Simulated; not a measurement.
# Cu2SiRhS4 (partly substituted structure): how the settings move a single-point run

How sensitive is a single-point run of Cu2SiRhS4 (partly substituted structure) to its settings? A reference run comes first, then four runs with altered input.

Computed with an electronic-structure code (reference: DFT r2SCAN, plane waves, PAW, scalar-relativistic, collinear spin, unless a step's input says otherwise).

## 1. The structure to begin with

The structure is triclinic, space group P1 (No. 1). Conventional cell: a = 5.235 Å, b = 5.484 Å, c = 6.288 Å, α = 115.59°, β = 114.20°, γ = 90.05°. Around Rh (site symmetry 1) lie 4 S at 2.24 to 2.48 Å. Si (site symmetry 1) has 4 S at 2.09 to 2.26 Å as nearest neighbours. Cu (site symmetry 1) is surrounded by 4 S at 2.23 to 2.40 Å. Cu (site symmetry 1) is surrounded by 4 S at 2.20 to 2.41 Å. S (site symmetry 1) has 2 Cu at 2.20 to 2.23 Å and 1 Si at 2.23 Å and 1 Rh at 2.24 Å as nearest neighbours. S (site symmetry 1) is surrounded by 1 Si at 2.09 Å and 2 Cu at 2.23 to 2.40 Å and 1 Rh at 2.48 Å. S (site symmetry 1) has 1 Si at 2.20 Å and 2 Cu at 2.30 to 2.41 Å and 1 Rh at 2.35 Å as nearest neighbours. Around S (site symmetry 1) lie 2 Cu at 2.26 to 2.32 Å and 1 Si at 2.26 Å and 1 Rh at 2.31 Å.

Structure file:

```
Rh Si Cu S
1.0
    -0.00255    5.48435   -0.01240
     5.23503   -0.00255   -0.01905
     2.63491    2.75305   -5.06588
Rh Si Cu S
1 1 2 4
Cartesian
  0.0658 0.1000 -0.0065
  2.5726 2.7523 -0.0622
  2.6998 5.5092 -2.6272
  5.2434 2.7966 -2.5993
  4.0183 4.1526 -3.8170
  1.4208 3.9632 -1.3141
  6.5613 6.7983 -3.9710
  3.9018 1.4161 -1.3062
```

## 2. The reference run

input.yaml

```yaml
crystal:
  lattice:
    - [-0.00255, 5.484346, -0.0124]
    - [5.235035, -0.00255, -0.01905]
    - [2.634908, 2.753047, -5.065883]
  atoms:
    - { symbol: Rh, position: [0.017646, 0.011971, 0.00119], spin: 0.7 }
    - { symbol: Si, position: [0.49744, 0.487024, 0.009224] }
    - { symbol: Cu, position: [0.745717, 0.256459, 0.515811] }
    - { symbol: Cu, position: [0.254426, 0.74519, 0.509683] }
    - { symbol: S, position: [0.380323, 0.389732, 0.751072] }
    - { symbol: S, position: [0.593481, 0.142123, 0.257417] }
    - { symbol: S, position: [0.84916, 0.861901, 0.778549] }
    - { symbol: S, position: [0.130378, 0.616942, 0.255213] }
kpoints:
  mp_grid: { grid: [4, 4, 4], shift: [0.0, 0.0, 0.0] }
magnetization:
  spin_polarized: true
scf:
  occupations: { method: fermi_dirac }
hamiltonian:
  pseudopotentials: { kind: paw }
  xc: r2scan
basis:
  ecutwfc: 500
output:
  forces: true
  stress: true
  eigenvalues: true
  write_density: true
  write_potential: true
  elf: true
  volumetric_format: npy
```

Command:

```console
> dft run input.yaml --threads 1 --pin off --max-ram 2560MiB --backend cpu --events-out ev --progress --plain --runs-dir out
```

The log of the run, cut to the lines that bear on the results:

```text
Warning: RAYON_NUM_THREADS=1 ignored (pool sized by the plan → 1); use --threads N
[...]
Pseudopotentials: kind: paw
Pseudopotential: Rh, paw, valence charge 17, recommended cutoff 500 eV (meta_gga), Rh.paw
Pseudopotential: Si, paw, valence charge 4, recommended cutoff 500 eV (meta_gga), Si.paw
Pseudopotential: Cu, paw, valence charge 19, recommended cutoff 500 eV (meta_gga), Cu.paw
Pseudopotential: S, paw, valence charge 6, recommended cutoff 500 eV (meta_gga), S.paw
Functional definition: r2SCAN
[...]
Crystal: 8 atoms, lattice volume = 144.991 Å³
Basis set: ecut = 500 eV, 3693 PW (Γ), exchange–correlation on 160×160×192 points (64 copies of the dense FFT grid, shifted against one another)
[...]
Entropy (-TS):   -0.150104 eV (-18.763 meV/atom)
Fermi energy:    8.986941 eV
[...]
--- Forces (eV/Å), atoms counted from 1 ---
  atom   1  Rh    -0.16255718    -0.80273054    -0.48846624
  atom   2  Si     1.06102152    -0.80695776     0.45637574
  atom   3  Cu    -0.26239325     0.01908047     0.12198041
  atom   4  Cu     0.08935154    -0.63075498    -0.07588350
  atom   5  S      0.54257011     1.03790483    -0.58458517
  atom   6  S     -0.27746845     0.87737404    -0.05448834
  atom   7  S     -0.62522652    -0.26718188     0.18939179
  atom   8  S     -0.36529738     0.57323863     0.43569058
[...]
--- Stress (GPa, compression-positive) ---
       -0.896230       0.149299       2.142720
        0.149300      -2.330961       0.022974
        2.142720       0.022976      -1.530024
  P = ⅓ Tr σ = -1.5857 GPa (-15.857 kbar)
--- Band table (eV; the first three rows and the last of 72) ---
[...]
```

It took 89 s on 1 thread of AMD EPYC 9R45 (Zen 5), shared host; peak memory 1 GiB.

## 3. Variant: mp_grid.shift [0.5, 0.5, 0.5], xc revpbe

Edit input.yaml of step 2 so:

```diff
@@ -15,3 +15,3 @@
 kpoints:
-  mp_grid: { grid: [4, 4, 4], shift: [0.0, 0.0, 0.0] }
+  mp_grid: { grid: [4, 4, 4], shift: [0.5, 0.5, 0.5] }
 magnetization:
@@ -22,3 +22,3 @@
   pseudopotentials: { kind: paw }
-  xc: r2scan
+  xc: revpbe
 basis:
@@ -29,5 +29 @@
   eigenvalues: true
-  write_density: true
-  write_potential: true
-  elf: true
-  volumetric_format: npy
```

Command:

```console
> dft run input.yaml --threads 1 --pin off --max-ram 2560MiB --backend cpu --events-out ev --progress --plain --runs-dir out
```

The log of the run, cut to the lines that bear on the results:

```text
Warning: RAYON_NUM_THREADS=1 ignored (pool sized by the plan → 1); use --threads N
[...]
[... 1 set-up line as earlier in the session ...]
Pseudopotential: Rh, paw, valence charge 17, recommended cutoff 420 eV (normal), Rh.paw
Pseudopotential: Si, paw, valence charge 4, recommended cutoff 420 eV (normal), Si.paw
Pseudopotential: Cu, paw, valence charge 19, recommended cutoff 420 eV (normal), Cu.paw
Pseudopotential: S, paw, valence charge 6, recommended cutoff 420 eV (normal), S.paw
Functional definition: revPBE
[...]
Crystal: 8 atoms, lattice volume = 144.991 Å³
[...]
WARN: the starting moments were not kept: the SCF closed with an absolute magnetisation of 2.4e-5 μB, where they sum to 0.7 μB in size (1 site). That is at most 0.1 of that sum. Measured as dr2_m measures the in/out step, that magnetisation stands 1.8e-10 eV from none, at or under the [...]
  atom   2  Si     1.02810638    -0.83971799     0.47523611
  atom   3  Cu    -0.30702426     0.00876368     0.13806026
  atom   4  Cu     0.11187043    -0.68435445    -0.08117880
  atom   5  S      0.38700950     0.90193697    -0.66687244
  atom   6  S     -0.33845770     1.03651541    -0.02388034
  atom   7  S     -0.48986593    -0.06960010     0.10077662
  atom   8  S     -0.23534072     0.48103011     0.55994251
[...]
--- Stress (GPa, compression-positive) ---
        2.877804       0.033182       2.225353
        0.033183       1.591049      -0.027974
        2.225352      -0.027974       1.824175
  P = ⅓ Tr σ = 2.0977 GPa (20.977 kbar)
--- Band table (eV; the first three rows and the last of 64) ---
[...]
```

It took 36 s on 1 thread of AMD EPYC 9R45 (Zen 5), shared host; peak memory 0.83 GiB.

A change of functional puts the total energy on another scale; the pressure goes from -1.6 to 2.1 GPa and the absolute moment goes from 1.22 to 0.00 μB. The k-point mesh changed too.

(Continued in part 2 of 2.)
